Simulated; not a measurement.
A first try at an active-space calculation of H2OSiZn, SMILES [O]1[SiH2][Zn]1, using the program's Python interface.

Input file `h2osizn.xyz`:
```text
5

O     1.23640   -0.65380    0.37890
Si   -0.10220    0.49600    0.11670
Zn   -0.65610   -1.75300    0.69490
H    -0.88120    0.02760   -0.97960
H     0.45290    1.80950   -0.25230
```

Script `cas.py`:
```python
"""Active-space calculation on H2OSiZn."""

import dft as az

mol = az.Crystal.molecule_from_extxyz("h2osizn.xyz")

calculation = (
    mol.calculation()
    .basis(gaussian="def2-SVP")
    .occupations("fermi_dirac", width=0.1)
    .correlation(active_electrons=2, active_orbitals=2)
)
for method in ["sc_nevpt2"]:
    data = (calculation if method is None else calculation.correlation(method)).run().report
    space = data["configurations"]
    state = space["states"][0]
    print(method or "casscf", f"total {data['free_energy_ev'] / 27.211386246:.6f} Ha, active-space state {state['energy']['hartree']:.6f} Ha, mean field {data['reference_energy_ev'] / 27.211386246:.6f} Ha")
    print("  determinants", state["n_determinants"], " natural occupations", [round(n, 3) for n in space["natural_occupations"]])
print("effectively unpaired electrons, sum of min(n, 2 - n):", round(sum(min(n, 2 - n) for n in space["natural_occupations"]), 3))
```

Output of `python cas.py`:
```text
Traceback (most recent call last):
  File "cas.py", line 14, in <module>
    data = (calculation if method is None else calculation.correlation(method)).run().report
           ~~~~~~~~~~~~~~~~~~~~~~~~~~~~~~~~~~~~~~~~~~~~~~~~~~~~~~~~~~~~~~~~~~~~~~~~^^
  ...
dft.RefusalError: invalid value for `basis.gaussian`: such a run doesn't read scf.occupations; remove what it names
```
(Library frames cut from the traceback.)

What is wrong, and how is it mended?

The fault: in this program a Gaussian-basis run takes no smearing. The change:

```diff
--- before
+++ after
@@ -9,3 +9,2 @@
     .basis(gaussian="def2-SVP")
-    .occupations("fermi_dirac", width=0.1)
     .correlation(active_electrons=2, active_orbitals=2)
```

After the fix:

```console
$ python cas.py
sc_nevpt2 total -2142.919827 Ha, active-space state -2142.275219 Ha, mean field -2142.236827 Ha
  determinants 4  natural occupations [1.606, 0.394]
effectively unpaired electrons, sum of min(n, 2 - n): 0.788
```

Notes:
- Total energies depend on the basis set; only differences at equal settings carry meaning.
- The geometry is a force-field or estimated start, not a minimum of this method, and the basis set is short of its limit. The active space starts as a window about the frontier orbitals and is then optimised, not chosen by chemistry.
- Wall time of the script: 3.1 s on 1 thread of Arm Neoverse V1 (shared host), peak memory 0.21 GiB.
